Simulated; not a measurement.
# HfRe3: one candidate structure

Aim: relax HfRe3 from this start, BiF3 (D0_3) type (Fm-3m, No. 225), and see where it ends.

Computed with an electronic-structure code (DFT PBE, scalar-relativistic, plane waves, PAW, unless a step's input says otherwise).

**1. The system as given**

The structure is cubic, space group Fm-3m (No. 225). The conventional cell has a = 6.590 Å, b = 6.590 Å, c = 6.590 Å, α = 90.00°, β = 90.00°, γ = 90.00°. Hf (site symmetry m-3m) is surrounded by 8 Re at 2.85 Å. Re (site symmetry m-3m) has 8 Re at 2.85 Å as nearest neighbours. Re (site symmetry -43m) is surrounded by 4 Hf at 2.85 Å and 4 Re at 2.85 Å.

Coordinates:

```cif
data_structure
_symmetry_space_group_name_H-M 'P 1'
_symmetry_Int_Tables_number 1
_cell_length_a 4.6601
_cell_length_b 4.6601
_cell_length_c 4.6601
_cell_angle_alpha 60.000
_cell_angle_beta 60.000
_cell_angle_gamma 60.000
_cell_volume 71.56
loop_
_atom_site_label
_atom_site_type_symbol
_atom_site_fract_x
_atom_site_fract_y
_atom_site_fract_z
_atom_site_occupancy
Hf1 Hf 0.00000 0.00000 0.00000 1
Re1 Re 0.50000 0.50000 0.50000 1
Re2 Re 0.25000 0.25000 0.25000 1
Re3 Re 0.75000 0.75000 0.75000 1
```

This is candidate A: BiF3 (D0_3) type (Fm-3m, No. 225).

**2. Quick check of gap, pressure and forces (candidate A)**

input.yaml

```yaml
crystal:
  lattice:
    - [0.0, 3.2951699548, 3.2951699548]
    - [3.2951699548, 0.0, 3.2951699548]
    - [3.2951699548, 3.2951699548, 0.0]
  atoms:
    - { symbol: Hf, position: [0.0, 0.0, 0.0] }
    - { symbol: Re, position: [0.5, 0.5, 0.5] }
    - { symbol: Re, position: [0.25, 0.25, 0.25] }
    - { symbol: Re, position: [0.75, 0.75, 0.75] }
basis:
  ecutwfc: 420
kpoints:
  mp_grid: { grid: [6, 6, 6] }
hamiltonian:
  xc: pbe
scf:
  occupations: { method: gaussian, width: 0.1 }
  lower_state_search: "off"
output:
  forces: true
  stress: true
  eigenvalues: true
```

Started as:

```bash
$ dft run input.yaml --threads 1 --pin off --max-ram 2560MiB --backend cpu --events-out ev --progress --plain --runs-dir out
```

What it wrote, shortened:

```text
Warning: RAYON_NUM_THREADS=1 ignored (pool sized by the plan → 1); use --threads N
[...]
Pseudopotentials: kind: paw
Pseudopotential: Hf, paw, valence charge 26, recommended cutoff 420 eV (normal), Hf.paw
Pseudopotential: Re, paw, valence charge 15, recommended cutoff 420 eV (normal), Re.paw
Functional definition: PBE
[...]
Crystal: 4 atoms, lattice volume = 71.559 Å³
Basis set: ecut = 420 eV, 1411 PW (Γ), exchange–correlation on 64×64×64 points (8 copies of the dense FFT grid, shifted against one another)
Bands: 43, of which v1, the nominal top of the filled ones, is band 36 counted from 1 (35 counted from 0)
Symmetry: 48 space group operations
Space group: Fm-3m (ITA 225), of the structure as read, at distance tolerance 4.2e-5 Å
[...]
SCF converged after 7 iterations
Free energy (F): -48325.255843 eV
[...]
E sigma→0 (E₀):  -48325.247992 eV
Entropy (-TS):   -0.015703 eV (-3.926 meV/atom)
Fermi energy:    21.117738 eV
[...]
--- Forces (eV/Å), atoms counted from 1 ---
  atom   1  Hf    -0.00000000    -0.00000000     0.00000000
  atom   2  Re     0.00000000    -0.00000000    -0.00000000
  atom   3  Re    -0.00000000     0.00000000     0.00000000
  atom   4  Re    -0.00000000     0.00000000    -0.00000000
[...]
--- Stress (GPa, compression-positive) ---
      -22.667322       0.000000      -0.000000
        0.000000     -22.667322       0.000000
       -0.000000       0.000000     -22.667322
  P = ⅓ Tr σ = -22.6673 GPa (-226.673 kbar)
--- Band table (eV; the first three rows and the last of 16) ---
[...]
```

It took 2.6 s on 1 thread of Arm Neoverse V2, shared host; peak memory 0.35 GiB.

Read-out: pressure -22.7 GPa, largest force 0.00 eV/Å, gap on this mesh none (metal). Stress or forces are large, so a loose relaxation on a coarse mesh comes first.

**3. Coarse relaxation (candidate A)**

input.yaml: that of step 2 with these lines changed.

```diff
@@ -13,3 +13,3 @@
 kpoints:
-  mp_grid: { grid: [6, 6, 6] }
+  mp_grid: { grid: [4, 4, 4] }
 hamiltonian:
@@ -23 +23,6 @@
   eigenvalues: true
+relax:
+  adjacent_minimum: "off"
+  f_tol: 0.04
+  max_steps: 70
+  cell: { stress_tol: 0.4 }
```

Started as:

```bash
$ dft run input.yaml --threads 1 --pin off --max-ram 2560MiB --backend cpu --events-out ev --progress --plain --runs-dir out
```

What it wrote:

```text
Warning: RAYON_NUM_THREADS=1 ignored (pool sized by the plan → 1); use --threads N
Engine: dft, aarch64-unknown-linux-gnu
Pseudopotentials: kind: paw
Pseudopotential: Hf, paw, valence charge 26, recommended cutoff 420 eV (normal), Hf.paw
Pseudopotential: Re, paw, valence charge 15, recommended cutoff 420 eV (normal), Re.paw
Functional definition: PBE
  parameter kappa = 0.804
  parameter beta = 0.06672455060314922
  exchange = pbe_x(kappa = kappa, mu = beta*pi^2/3)
  correlation = pbe_c(beta = beta)
Crystal: 4 atoms, lattice volume = 71.559 Å³
Basis set: ecut = 420 eV, 1411 PW (Γ), exchange–correlation on 64×64×64 points (8 copies of the dense FFT grid, shifted against one another)
Bands: 43, of which v1, the nominal top of the filled ones, is band 36 counted from 1 (35 counted from 0)
Symmetry: 48 space group operations
Space group: Fm-3m (ITA 225), of the structure as read, at distance tolerance 4.2e-5 Å
k-points: 8 of 64
Non-local potential: Hf, projectors of the file, l = 0: 3, l = 1: 2, l = 2: 2, l = 3: 3
Non-local potential: Re, projectors of the file, l = 0: 3, l = 1: 2, l = 2: 2, l = 3: 1
PAW form: soft (Blöchl's): semilocal exchange-correlation on the pseudo side does not see the compensation charge
PAW one-centre angular grid: Hf, 590 points (default); XC on 64 Gauss nodes
PAW one-centre angular grid: Re, 590 points (default); XC on 64 Gauss nodes
Initial density: superposition of atomic densities (neutral atoms: chi_scale 0, normalization atom), corrected by the library's trained network
Initial wavefunctions: pseudopotential atomic-orbital guess
Functional: x = pbe(κ = 0.804, μ = 0.2195149727645171), c = pbe(β = 0.06672455060314922)
SCF iter   1: F=—  HF=-48325.261717 eV  |F-HF|=—  |Δ(HF+E_count)|=         —  Δρ=8.02e-3  dr2=7.22e-2  ethr=1.77e-3  ⟨swp⟩=4.8  Hψ=1044  notcnv=0
preconditioner: auto → Resta (q_TF=auto, 2.725 Å⁻¹)  ε∞=13.3  [insulator: Δε(μ)=0.131 eV  Ē_g=7.828 eV  σ=0.100 eV  W_gap=0.54  n_scr=26 (ndim 8)  ℏωp=27.4 eV  f_vac=0.000  D(μ)=4.84/eV (n_scr^D=58)  ε∞_Penn≈13.3]
SCF iter   2: F=—  HF=-48325.258208 eV  |F-HF|=—  |Δ(HF+E_count)|=   3.51e-3  Δρ=4.22e-3  dr2=1.86e-2  ethr=1.02e-4  ⟨swp⟩=1.0  Hψ=408  notcnv=0
SCF iter   3: F=—  HF=-48325.256514 eV  |F-HF|=—  |Δ(HF+E_count)|=   1.69e-3  Δρ=4.11e-4  dr2=8.02e-5  ethr=2.62e-5  ⟨swp⟩=1.9  Hψ=374  notcnv=0
SCF iter   4: F=—  HF=-48325.256547 eV  |F-HF|=—  |Δ(HF+E_count)|=   3.29e-5  Δρ=1.94e-4  dr2=1.92e-5  ethr=1.13e-7  ⟨swp⟩=2.0  Hψ=589  notcnv=0
SCF iter   5: F=—  HF=-48325.256515 eV  |F-HF|=—  |Δ(HF+E_count)|=   3.23e-5  Δρ=5.47e-5  dr2=9.69e-7  ethr=2.70e-8  ⟨swp⟩=2.0  Hψ=587  notcnv=0
SCF iter   6: F=-48325.256515 eV  HF=-48325.256515 eV  |F-HF|=5.09e-10  |Δ(HF+E_count)|=   1.29e-7  Δρ=1.41e-5  dr2=8.29e-8  ethr=1.41e-10  ⟨swp⟩=6.9  Hψ=1389  notcnv=0
SCF 1 converged in 6 iterations: F = -48325.256515 eV  dr2 = 8.29e-8
relax step   1: F+E_penalty+E_count = -48325.25651472 eV  Δ(F+E_penalty+E_count) = +0.000e0 eV  max|allowed force component| = 1.272e-17 eV/Å  Δτ_max = 0.0000 Å  P = -23.229 GPa  Ω = 71.559 Å³  (6 SCF iters, dr2 threshold 1.00e-7 eV, accepted)
Crystal: 4 atoms, lattice volume = 61.595 Å³
Basis set: ecut = 420 eV, 1243 PW (Γ), exchange–correlation on 64×64×64 points (8 copies of the dense FFT grid, shifted against one another)
Initial density: handed on by an earlier stage of this run
Initial wavefunctions: those handed on with the density
iter 1 solved again at ethr=6.10e-4 eV; its pass at ethr=3.10e-3 eV (dr2=4.33e-1 eV) is discarded
SCF iter   1: F=—  HF=-48325.798468 eV  |F-HF|=—  |Δ(HF+E_count)|=         —  Δρ=1.74e-2  dr2=4.35e-1  ethr=6.10e-4  ⟨swp⟩=1.1  Hψ=1574  notcnv=0
preconditioner: auto → none  [insulator: Δε(μ)=0.244 eV  Ē_g=11.716 eV  σ=0.100 eV  W_gap=0.59  n_scr=14 (ndim 8)  ℏωp=31.7 eV  f_vac=0.000  D(μ)=4.40/eV (n_scr^D=58)  ε∞_Penn≈8.3]
SCF iter   2: F=—  HF=-48325.719494 eV  |F-HF|=—  |Δ(HF+E_count)|=   7.90e-2  Δρ=5.10e-3  dr2=2.12e-2  ethr=6.10e-4  ⟨swp⟩=2.0  Hψ=499  notcnv=0  defer=4
SCF iter   3: F=—  HF=-48325.716003 eV  |F-HF|=—  |Δ(HF+E_count)|=   3.49e-3  Δρ=1.45e-3  dr2=9.00e-4  ethr=2.98e-5  ⟨swp⟩=2.0  Hψ=440  notcnv=0  defer=4
SCF iter   4: F=—  HF=-48325.715976 eV  |F-HF|=—  |Δ(HF+E_count)|=   2.66e-5  Δρ=5.45e-4  dr2=7.73e-5  ethr=1.27e-6  ⟨swp⟩=2.0  Hψ=589  notcnv=0  defer=4
SCF iter   5: F=—  HF=-48325.715939 eV  |F-HF|=—  |Δ(HF+E_count)|=   3.66e-5  Δρ=1.01e-4  dr2=2.13e-6  ethr=1.09e-7  ⟨swp⟩=2.0  Hψ=596  notcnv=0  defer=4
SCF iter   6: F=-48325.715940 eV  HF=-48325.715940 eV  |F-HF|=2.17e-8  |Δ(HF+E_count)|=   3.92e-7  Δρ=2.16e-5  dr2=1.06e-7  ethr=5.63e-10  ⟨swp⟩=5.8  Hψ=1448  notcnv=0
SCF 2 converged in 6 iterations: F = -48325.715940 eV  dr2 = 1.06e-7
relax step   2: F+E_penalty+E_count = -48325.71593985 eV  Δ(F+E_penalty+E_count) = -4.594e-1 eV  max|allowed force component| = 6.476e-17 eV/Å  Δτ_max = 0.0000 Å  P = +13.865 GPa  Ω = 61.595 Å³  energy of the carried Pulay correction = +7.447e-3 eV  (6 SCF iters, dr2 threshold 4.00e-7 eV, accepted)
Crystal: 4 atoms, lattice volume = 64.976 Å³
iter 1 solved again at ethr=8.71e-5 eV; its pass at ethr=3.10e-3 eV (dr2=6.19e-2 eV) is discarded
SCF iter   1: F=—  HF=-48325.838122 eV  |F-HF|=—  |Δ(HF+E_count)|=         —  Δρ=6.26e-3  dr2=6.20e-2  ethr=8.71e-5  ⟨swp⟩=1.0  Hψ=1432  notcnv=0
preconditioner: auto → none  [insulator: Δε(μ)=0.177 eV  Ē_g=11.257 eV  σ=0.100 eV  W_gap=0.59  n_scr=14 (ndim 8)  ℏωp=30.9 eV  f_vac=0.000  D(μ)=4.65/eV (n_scr^D=58)  ε∞_Penn≈8.5]
SCF iter   2: F=—  HF=-48325.827109 eV  |F-HF|=—  |Δ(HF+E_count)|=   1.10e-2  Δρ=1.82e-3  dr2=2.83e-3  ethr=8.71e-5  ⟨swp⟩=2.0  Hψ=435  notcnv=0
SCF iter   3: F=—  HF=-48325.826717 eV  |F-HF|=—  |Δ(HF+E_count)|=   3.92e-4  Δρ=5.36e-4  dr2=1.20e-4  ethr=3.99e-6  ⟨swp⟩=2.1  Hψ=497  notcnv=0
SCF iter   4: F=—  HF=-48325.826714 eV  |F-HF|=—  |Δ(HF+E_count)|=   3.14e-6  Δρ=2.16e-4  dr2=1.33e-5  ethr=1.70e-7  ⟨swp⟩=2.0  Hψ=593  notcnv=0
iter 5 did not close the SCF: its close was put off for the readings that it lacked (scf_convergence_deferred on its scf_iter line)
SCF iter   5: F=-48325.826706 eV  HF=-48325.826706 eV  |F-HF|=4.97e-8  |Δ(HF+E_count)|=   7.76e-6  Δρ=3.84e-5  dr2=3.24e-7  ethr=1.87e-8  ⟨swp⟩=2.0  Hψ=600  notcnv=0
SCF iter   6: F=-48325.826706 eV  HF=-48325.826706 eV  |F-HF|=9.27e-9  |Δ(HF+E_count)|=   1.30e-7  Δρ=8.60e-6  dr2=2.08e-8  ethr=4.56e-10  ⟨swp⟩=2.4  Hψ=1099  notcnv=0
SCF 3 converged in 6 iterations: F = -48325.826706 eV  dr2 = 2.08e-8
relax step   3: F+E_penalty+E_count = -48325.82670626 eV  Δ(F+E_penalty+E_count) = -1.108e-1 eV  max|allowed force component| = 4.510e-17 eV/Å  Δτ_max = 0.0000 Å  P = -2.347 GPa  Ω = 64.976 Å³  energy of the carried Pulay correction = +4.797e-3 eV  (6 SCF iters, dr2 threshold 4.00e-7 eV, accepted)
Crystal: 4 atoms, lattice volume = 64.464 Å³
iter 1 solved again at ethr=1.98e-6 eV; its pass at ethr=3.10e-3 eV (dr2=1.40e-3 eV) is discarded
SCF iter   1: F=—  HF=-48325.831396 eV  |F-HF|=—  |Δ(HF+E_count)|=         —  Δρ=9.35e-4  dr2=1.36e-3  ethr=1.98e-6  ⟨swp⟩=2.1  Hψ=1397  notcnv=0
preconditioner: auto → none  [insulator: Δε(μ)=0.193 eV  Ē_g=11.365 eV  σ=0.100 eV  W_gap=0.59  n_scr=14 (ndim 8)  ℏωp=31.0 eV  f_vac=0.000  D(μ)=4.52/eV (n_scr^D=58)  ε∞_Penn≈8.5]
SCF iter   2: F=—  HF=-48325.831162 eV  |F-HF|=—  |Δ(HF+E_count)|=   2.35e-4  Δρ=2.70e-4  dr2=6.09e-5  ethr=1.91e-6  ⟨swp⟩=2.0  Hψ=435  notcnv=0
SCF iter   3: F=—  HF=-48325.831160 eV  |F-HF|=—  |Δ(HF+E_count)|=   1.21e-6  Δρ=7.96e-5  dr2=2.76e-6  ethr=8.58e-8  ⟨swp⟩=2.0  Hψ=497  notcnv=0
SCF iter   4: F=—  HF=-48325.831160 eV  |F-HF|=—  |Δ(HF+E_count)|=   1.70e-7  Δρ=3.26e-5  dr2=2.86e-7  ethr=3.89e-9  ⟨swp⟩=2.0  Hψ=603  notcnv=0
iter 5 did not close the SCF: its close was put off for the readings that it lacked (scf_convergence_deferred on its scf_iter line)
SCF iter   5: F=-48325.831160 eV  HF=-48325.831160 eV  |F-HF|=1.62e-9  |Δ(HF+E_count)|=   1.68e-7  Δρ=5.77e-6  dr2=7.00e-9  ethr=4.03e-10  ⟨swp⟩=2.2  Hψ=590  notcnv=0
SCF iter   6: F=-48325.831160 eV  HF=-48325.831160 eV  |F-HF|=2.11e-10  |Δ(HF+E_count)|=   2.73e-9  Δρ=1.28e-6  dr2=4.68e-10  ethr=9.86e-12  ⟨swp⟩=1.6  Hψ=934  notcnv=0
SCF 4 converged in 6 iterations: F = -48325.831160 eV  dr2 = 4.68e-10
relax step   4: F+E_penalty+E_count = -48325.83116013 eV  Δ(F+E_penalty+E_count) = -4.454e-3 eV  max|allowed force component| = 1.145e-16 eV/Å  Δτ_max = 0.0000 Å  P = -0.178 GPa  Ω = 64.464 Å³  energy of the carried Pulay correction = +5.190e-3 eV  (6 SCF iters, dr2 threshold 4.00e-7 eV, accepted)
Initial wavefunctions: pseudopotential atomic-orbital guess (no wavefunctions were taken with the density)
iter 1 solved again at ethr=1.86e-8 eV; its pass at ethr=3.10e-3 eV (dr2=1.32e-5 eV) is discarded
SCF iter   1: F=—  HF=-48325.825615 eV  |F-HF|=—  |Δ(HF+E_count)|=         —  Δρ=3.99e-4  dr2=1.40e-5  ethr=1.86e-8  ⟨swp⟩=3.9  Hψ=2081  notcnv=0
preconditioner: auto → none  [insulator: Δε(μ)=0.191 eV  Ē_g=11.355 eV  σ=0.100 eV  W_gap=0.59  n_scr=14 (ndim 8)  ℏωp=31.0 eV  f_vac=0.000  D(μ)=4.53/eV (n_scr^D=58)  ε∞_Penn≈8.5]
SCF iter   2: F=—  HF=-48325.825624 eV  |F-HF|=—  |Δ(HF+E_count)|=   9.44e-6  Δρ=1.93e-4  dr2=3.84e-6  ethr=1.86e-8  ⟨swp⟩=2.0  Hψ=528  notcnv=0
SCF iter   3: F=—  HF=-48325.825609 eV  |F-HF|=—  |Δ(HF+E_count)|=   1.50e-5  Δρ=8.43e-5  dr2=5.37e-7  ethr=5.41e-9  ⟨swp⟩=2.0  Hψ=601  notcnv=0
SCF iter   4: F=—  HF=-48325.825610 eV  |F-HF|=—  |Δ(HF+E_count)|=   3.22e-7  Δρ=1.25e-5  dr2=1.96e-8  ethr=7.56e-10  ⟨swp⟩=2.0  Hψ=621  notcnv=0
iter 5 did not close the SCF: its close was put off for the readings that it lacked (scf_convergence_deferred on its scf_iter line)
SCF iter   5: F=-48325.825610 eV  HF=-48325.825610 eV  |F-HF|=3.64e-11  |Δ(HF+E_count)|=   1.99e-8  Δρ=1.96e-6  dr2=6.68e-10  ethr=2.76e-11  ⟨swp⟩=2.2  Hψ=485  notcnv=0
SCF iter   6: F=-48325.825610 eV  HF=-48325.825610 eV  |F-HF|=2.91e-11  |Δ(HF+E_count)|=  2.11e-10  Δρ=1.46e-7  dr2=1.09e-11  ethr=1.00e-12  ⟨swp⟩=2.4  Hψ=1159  notcnv=0
SCF 5 converged in 6 iterations: F = -48325.825610 eV  dr2 = 1.09e-11
relax step   5: F+E_penalty+E_count = -48325.82560972 eV  Δ(F+E_penalty+E_count) = +5.550e-3 eV  max|allowed force component| = 7.748e-17 eV/Å  Δτ_max = 0.0000 Å  P = -0.174 GPa  Ω = 64.464 Å³  stress off target by 1.74e-1 GPa  SCF on the basis re-selected at this cell (its energy is not comparable with the rows above)  (6 SCF iters)
basis re-selected at this cell: Δ(F+E_penalty+E_count) = +5.550e-3 eV, ΔP = +0.004 GPa vs the last step (what re-selecting the basis moved, of the pressure what is left beyond the Pulay correction that the steps carried, after the strain that the cell walked since its last selection, with what the two solves' SCF thresholds leave and, on support functions, any second-order correction that the steps lacked; it is no measure of the basis error at this ecutwfc). This SCF's stress stands 1.74e-1 GPa from its target on what of the cell is left free (relax.cell.stress_tol is 4.00e-1 GPa) and its largest allowed force component is 7.75e-17 eV/Å (relax.f_tol is 4.00e-2 eV/Å): within both
SCF converged after 6 iterations
Free energy (F): -48325.825610 eV
Harris-Foulkes:  -48325.825610 eV  (|F-HF|=2.91e-11)
Internal energy: -48325.802938 eV  (E = F + TS)
E sigma→0 (E₀):  -48325.814274 eV
Entropy (-TS):   -0.022671 eV (-5.668 meV/atom)
Fermi energy:    23.705666 eV
--- Per-component energies (eV) ---
  E_band       = -105.284901
  E_kinetic    = 2046.042925
  E_local      = -7341.412272  (includes V_loc(G=0)·N_el)
  E_nonlocal   = -1095.506996
  E_hartree    = 3238.145826
  E_xc         = -1511.845872
  E_vxc        = -1178.376075  (∫ρ·V_xc dr)
  E_paw        = -32906.846671  (= ΣΔE_a)
  E_vpaw       = 987.676303  (= ΣTr[D̂ρ^β])
  E_aug_tail   = -0.000237  (compensation charges beyond the density's cutoff)
  E_ewald      = -10754.379642
  E_smearing   = -0.022671  (= −TS)
  E_closure    = 0.000000  (closes the sum)
  Σ components = -48325.825610   (vs F -48325.825610, Δ=0.00e0)
--- Forces (eV/Å), atoms counted from 1 ---
  atom   1  Hf    -0.00000000     0.00000000    -0.00000000
  atom   2  Re     0.00000000    -0.00000000     0.00000000
  atom   3  Re     0.00000000     0.00000000     0.00000000
  atom   4  Re    -0.00000000    -0.00000000    -0.00000000
  max |Σ_I F_I| component: 2.31e-17 eV/Å
--- Stress (GPa, compression-positive) ---
       -0.173966       0.000000       0.000000
        0.000000      -0.173966      -0.000000
       -0.000000       0.000000      -0.173966
  P = ⅓ Tr σ = -0.1740 GPa (-1.740 kbar)
--- Band table (eV; the first three rows and the last of 8) ---
  k-point 0: bands = ["-56.9761", "-56.4191", "-56.4083", "-37.5607", "-18.8969", "-18.8969", "-18.8969", "-18.3944", "-18.3944", "-18.3944", "-18.1894", "-18.1894", "-18.1894", "-6.3782", "-6.3782", "-6.3782", "12.4883", "12.4903", "12.4903", "12.4903", "12.4996", "12.4996", "12.4996", "14.1424", "17.8381", "17.8381", "20.3927", "20.3927", "20.3927", "20.4446", "20.4446", "20.4446", "22.4939", "22.4939", "22.4939", "24.6956", "24.6956", "25.4996", "25.4996", "28.4489", "28.4489", "28.4489", "28.9011"]
  k-point 1: bands = ["-56.9743", "-56.4187", "-56.4106", "-37.5614", "-18.9183", "-18.9183", "-18.9035", "-18.3668", "-18.3668", "-18.3256", "-18.2513", "-18.1961", "-18.1961", "-6.3868", "-6.3754", "-6.3754", "12.4842", "12.4888", "12.4888", "12.4890", "12.4941", "12.4941", "12.4997", "15.1887", "18.5209", "18.5209", "19.1933", "19.9877", "19.9877", "20.1620", "20.7842", "20.7842", "21.9630", "21.9630", "23.1470", "24.5415", "24.5415", "24.5894", "25.4001", "25.4001", "27.4301", "27.4301", "28.2886"]
  k-point 2: bands = ["-56.9724", "-56.4163", "-56.4149", "-37.5620", "-18.9379", "-18.9379", "-18.8922", "-18.3402", "-18.3402", "-18.3377", "-18.2504", "-18.2038", "-18.2038", "-6.3937", "-6.3726", "-6.3726", "12.4762", "12.4858", "12.4858", "12.4898", "12.4906", "12.4906", "12.4999", "17.4236", "17.8855", "19.6798", "19.7837", "19.7837", "20.1492", "20.1492", "20.2875", "20.2875", "20.7318", "21.0141", "21.0141", "24.5649", "24.5649", "25.2683", "25.2683", "26.1602", "26.6681", "26.6681", "27.7680"]
  k-point 7: bands = ["-56.9712", "-56.4162", "-56.4162", "-37.5624", "-18.9886", "-18.9079", "-18.9079", "-18.4255", "-18.2496", "-18.2494", "-18.2426", "-18.2426", "-18.2285", "-6.3831", "-6.3831", "-6.3623", "12.4823", "12.4848", "12.4848", "12.4892", "12.4899", "12.4899", "12.4950", "17.8704", "17.9698", "17.9698", "18.3509", "20.2961", "20.7164", "20.7164", "21.2093", "21.3101", "21.3101", "21.5809", "22.1528", "23.8799", "24.2838", "24.2838", "24.5635", "26.2070", "26.2494", "26.2494", "28.1892"]
--- Relaxed structure (4 steps of the walk, 4 accepted, 1 SCFs on fresh bases) ---
  F+E_penalty+E_count = -48325.82560972 eV   max|allowed force component| = 7.748e-17 eV/Å   (the final SCF, on the basis selected at the relaxed cell)
  cell:  # Å, volume = 64.4642 Å³
    - [-5.923369988241124e-34, 3.1824592263170595, 3.1824592263170595]
    - [3.1824592263170595, -7.356443372493008e-34, 3.1824592263170595]
    - [3.1824592263170595, 3.1824592263170595, -3.1527614453541462e-34]
  atoms:
    - { symbol: Hf, position: [5.244943420840599e-34, -7.336537654910857e-34, -4.930495577082049e-34] }
    - { symbol: Re, position: [0.5, 0.5, 0.5] }
    - { symbol: Re, position: [0.25, 0.25, 0.25] }
    - { symbol: Re, position: [0.7499999999999999, 0.7499999999999999, 0.7499999999999999] }
```

Wall time 8.7 s (1 thread of Arm Neoverse V2, shared host); peak memory 0.33 GiB.

Step by step:

| step | energy from step 1 (eV/cell) | largest force component (eV/Å) | pressure (GPa) | volume (Å³) |
| --- | --- | --- | --- | --- |
| 1 | 0.0000 | 0.0000 | -23.23 | 71.56 |
| 2 | -0.4594 | 0.0000 | 13.87 | 61.60 |
| 3 | -0.5702 | 0.0000 | -2.35 | 64.98 |
| 4 | -0.5746 | 0.0000 | -0.18 | 64.46 |
| 5 | -0.5691 | 0.0000 | -0.17 | 64.46 |

Step 1 is the start. Step 5 repeats the geometry before it on a plane-wave basis chosen anew for that cell, so its energy need not be comparable with the rows above.

Lengths and angles in the start's conventional setting:

|  | before | after | change |
| --- | --- | --- | --- |
| a (Å) | 6.590 | 6.365 | -3.4 % |
| b (Å) | 6.590 | 6.365 | -3.4 % |
| c (Å) | 6.590 | 6.365 | -3.4 % |
| volume (Å³/atom) | 17.89 | 16.12 | -9.9 % |
| shortest distance (Å) | 2.854 | 2.756 | -3.4 % |
| space group (0.01 Å) | Fm-3m | Fm-3m | same |

Forces and stress were held to the start's 48 operations: a distortion of lower symmetry was not tested.

(Continued in part 2 of 3.)
